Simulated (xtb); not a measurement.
**GFN2-xTB run of CH3BF2O2 (SMILES OB(O)C(F)F)**

Aim: the solvation energy at fixed shape (GBSA, n-hexane) of CH3BF2O2 at GFN2-xTB, from 2 runs. 

The calculation is run with xtb 6.7.1.

4 further runs of the same task are left out: 4 set aside as unsound or not needed.

### 1 The system as given

The species is CH3BF2O2 (9 atoms), meant as a singlet with charge 0. SMILES: `OB(O)C(F)F`. The shape was relaxed beforehand at GFN2-xTB. This is one conformer, not always the lowest.

Bond lengths: O1–B2 1.343 Å, B2–O3 1.335 Å, B2–C4 1.635 Å, C4–F5 1.374 Å, C4–F6 1.365 Å, O1–H7 0.958 Å, O3–H8 0.959 Å, C4–H9 1.099 Å. Some angles: O1–B2–O3 121.8°, O1–B2–C4 121.2°, O3–B2–C4 117.0°, B2–C4–F5 110.2°, B2–C4–F6 112.1°, F5–C4–F6 105.2°, B2–O1–H7 117.3°, B2–O3–H8 115.5°, B2–C4–H9 115.2°, F5–C4–H9 106.8°.

### 2 Energy and gradient at GFN2-xTB

geom.xyz

```xyz
9

O      1.24816    -0.74208    -0.73394
B      0.17607    -0.53814     0.04818
O     -0.33116    -1.50774     0.81279
C     -0.58208     0.90994     0.08739
F     -0.27306     1.63676    -1.03729
F     -0.16535     1.67822     1.13535
H      1.55539    -0.00230    -1.26001
H      0.13936    -2.34339     0.78609
H     -1.67885     0.86242     0.14424
```

Launch:

```
$ xtb geom.xyz --grad --gfn 2 --chrg 0 -u 0 --json | tee out.txt
```

The program printed:

```text
* xtb version 6.7.1
[...]
          :  # basis functions                  27          :
[...]
          :  # electrons                        36          :
[...]
          :  Hamiltonian                  GFN2-xTB          :
[...]
          :  net charge                          0          :
          :  unpaired electrons                  0          :
[...]
   *** convergence criteria satisfied after 11 iterations ***
[...]
         ::                     SUMMARY                     ::
         :::::::::::::::::::::::::::::::::::::::::::::::::::::
         :: total energy             -22.583040001629 Eh    ::
         :: gradient norm              0.000439001666 Eh/a0 ::
         :: HOMO-LUMO gap              6.432027347911 eV    ::
         ::.................................................::
         :: SCC energy               -22.688841777818 Eh    ::
         :: -> isotropic ES            0.095635570118 Eh    ::
         :: -> anisotropic ES         -0.000896831114 Eh    ::
         :: -> anisotropic XC         -0.011910586845 Eh    ::
         :: -> dispersion             -0.003674841527 Eh    ::
         :: repulsion energy           0.105801776189 Eh    ::
         :: add. restraining           0.000000000000 Eh    ::
         :: total charge               0.000000000000 e     ::
         :::::::::::::::::::::::::::::::::::::::::::::::::::::
[...]
        18        2.0000           -0.4344218             -11.8212 (HOMO)
        19                         -0.1980491              -5.3892 (LUMO)
[...]
     #   Z          covCN         q      C6AA      α(0)
     1   8 O        1.593    -0.447    21.829     6.305
     2   5 B        2.466     0.443    17.508     7.428
     3   8 O        1.593    -0.437    21.623     6.275
     4   6 C        3.379     0.200    20.860     7.118
     5   9 F        0.785    -0.252    11.790     4.056
     6   9 F        0.785    -0.235    11.601     4.023
     7   1 H        0.806     0.331     0.635     1.252
     8   1 H        0.806     0.332     0.631     1.248
     9   1 H        0.923     0.066     2.130     2.283
[...]
     #   Z sym  total        # sym  WBO       # sym  WBO       # sym  WBO
 ---------------------------------------------------------------------------
     1   8 O    2.207 --     2 B    1.231     7 H    0.870
     2   5 B    3.409 --     3 O    1.246     1 O    1.231     4 C    0.889
     3   8 O    2.215 --     2 B    1.246     8 H    0.866
     4   6 C    3.773 --     9 H    0.956     6 F    0.946     5 F    0.932
                             2 B    0.889
     5   9 F    1.013 --     4 C    0.932
     6   9 F    1.030 --     4 C    0.946
     7   1 H    0.891 --     1 O    0.870
     8   1 H    0.890 --     3 O    0.866
     9   1 H    0.996 --     4 C    0.956
 ---------------------------------------------------------------------------
[...]
molecular dipole:
                 x           y           z       tot (Debye)
 q only:        0.199      -1.122      -0.263
   full:        0.212      -1.102      -0.369       3.003
molecular quadrupole (traceless):
[...]
          | TOTAL ENERGY              -22.583040001629 Eh   |
          | GRADIENT NORM               0.000439001666 Eh/α |
          | HOMO-LUMO GAP               6.432027347911 eV   |
           -------------------------------------------------
[...]
```

Standard error:

```text
normal termination of xtb
```

It took 0.029 s on 1 thread of AMD EPYC 9R45 (Zen 5), shared host.

### 3 Energy and one-electron properties at GFN2-xTB (GBSA n-hexane)

xtb.inp

```
$scc
   maxiterations=100
$end
```

mol.coord

```
$coord
      2.358680559713     -1.402327962562     -1.386945591908  o
      0.332724078763     -1.016937216706      0.091047004684  b
     -0.625801703431     -2.849215667143      1.535950496835  o
     -1.099971782622      1.719537389842      0.165143166031  c
     -0.516008615590      3.093028131742     -1.960194011813  f
     -0.312466214707      3.171376176869      2.145500555594  f
      2.939261116982     -0.004346370087     -2.381073814290  h
      0.263352232728     -4.428365303187      1.485494809307  h
     -3.172566704328      1.629737604400      0.272574096216  h
$end
```

Launch:

```
$ xtb mol.coord --gfn2 --gbsa n-hexane --input xtb.inp --ceh -v > out.txt
```

The program printed:

```text
* xtb version 6.7.1
[...]
      * Solvation model:               GBSA
        Solvent                        n-hexane
[...]
        Solvent mass                       8.6180E+01 g/mol
[...]
          :  # basis functions                  27          :
[...]
          :  # electrons                        36          :
[...]
          :  Hamiltonian                  GFN2-xTB          :
[...]
          :  net charge                          0          :
          :  unpaired electrons                  0          :
[...]
   *** convergence criteria satisfied after 11 iterations ***
[...]
         ::                     SUMMARY                     ::
         :::::::::::::::::::::::::::::::::::::::::::::::::::::
         :: total energy             -22.588077722214 Eh    ::
         :: total w/o Gsasa/hb       -22.586583579142 Eh    ::
         :: gradient norm              0.005435703261 Eh/a0 ::
         :: HOMO-LUMO gap              6.540100889422 eV    ::
         ::.................................................::
         :: HOMO orbital eigv.       -11.900048362999 eV    ::
         :: LUMO orbital eigv.        -5.359947473577 eV    ::
         ::.................................................::
         :: SCC energy               -22.693879498400 Eh    ::
         :: -> isotropic ES            0.097891393984 Eh    ::
         :: -> anisotropic ES         -0.001165507578 Eh    ::
         :: -> anisotropic XC         -0.011558990502 Eh    ::
         :: -> dispersion             -0.003670279842 Eh    ::
         :: -> Gsolv                  -0.005202863016 Eh    ::
         ::    -> Gelec               -0.003708719945 Eh    ::
[...]
        18        2.0000           -0.4373187             -11.9000 (HOMO)
        19                         -0.1969744              -5.3599 (LUMO)
[...]
     #   Z          covCN         q      C6AA      α(0)
     1   8 o        1.593    -0.447    21.828     6.305
     2   5 b        2.466     0.443    17.508     7.428
     3   8 o        1.593    -0.441    21.703     6.287
     4   6 c        3.379     0.201    20.845     7.115
     5   9 f        0.785    -0.260    11.869     4.069
     6   9 f        0.785    -0.247    11.727     4.045
     7   1 h        0.806     0.337     0.620     1.237
     8   1 h        0.806     0.343     0.605     1.221
     9   1 h        0.923     0.071     2.073     2.252
[...]
     #   Z sym  total        # sym  WBO       # sym  WBO       # sym  WBO
 ---------------------------------------------------------------------------
     1   8 o    2.210 --     2 b    1.236     7 h    0.866
     2   5 b    3.413 --     3 o    1.252     1 o    1.236     4 c    0.884
     3   8 o    2.215 --     2 b    1.252     8 h    0.859
     4   6 c    3.758 --     9 h    0.956     6 f    0.940     5 f    0.929
                             2 b    0.884
     5   9 f    1.007 --     4 c    0.929
     6   9 f    1.021 --     4 c    0.940
     7   1 h    0.887 --     1 o    0.866
     8   1 h    0.882 --     3 o    0.859
     9   1 h    0.995 --     4 c    0.956
 ---------------------------------------------------------------------------
[...]
molecular dipole:
                 x           y           z       tot (Debye)
 q only:        0.212      -1.208      -0.277
   full:        0.219      -1.152      -0.378       3.131
molecular quadrupole (traceless):
[...]
          | TOTAL ENERGY              -22.588077722214 Eh   |
          | GRADIENT NORM               0.005435703261 Eh/α |
          | HOMO-LUMO GAP               6.540100889422 eV   |
           -------------------------------------------------
[...]
```

Standard error:

```text
normal termination of xtb
```

Run time: 0.025 s. Hardware: 1 thread of AMD EPYC 9R45 (Zen 5), shared host.

Atomic charges (e):

```tsv
atom	Mulliken	Ceh
O1	-0.447	-0.218
B2	+0.443	+0.258
O3	-0.441	-0.197
C4	+0.201	+0.079
F5	-0.260	-0.132
F6	-0.247	-0.126
H7	+0.337	+0.162
H8	+0.343	+0.157
H9	+0.071	+0.015
```

### 4 Results

At GFN2-xTB:

| quantity | value |
| --- | --- |
| gas phase: total energy | -22.58304 Eh |
| gas phase: dipole moment | 3.00 D |
| gas phase: HOMO energy | -11.82 eV |
| gas phase: LUMO energy | -5.39 eV |
| gas phase: HOMO–LUMO gap | 6.43 eV |
| gas phase: dispersion energy | -9.65 kJ/mol |
| gas phase: largest force on an atom | 0.011 eV/Å |
| gas phase: mean polarisability (D4 model) | 40.0 bohr³ |
| GBSA, n-hexane: total energy | -22.58808 Eh |
| GBSA, n-hexane: dipole moment | 3.13 D |
| GBSA, n-hexane: HOMO energy | -11.90 eV |
| GBSA, n-hexane: LUMO energy | -5.36 eV |
| GBSA, n-hexane: HOMO–LUMO gap | 6.54 eV |
| GBSA, n-hexane: dispersion energy | -9.64 kJ/mol |
| GBSA, n-hexane: solvent term in the energy | -13.7 kJ/mol |
| GBSA, n-hexane: mean polarisability (D4 model) | 40.0 bohr³ |
| energy change from gas to solvent at fixed shape | -0.137 eV |

What this shows: The solvent model (GBSA, n-hexane) lowers the energy by 0.14 eV (−13.2 kJ/mol) at the same shape. Mulliken charges (GBSA, n-hexane) run from -0.45 on O1 to +0.44 on B2.
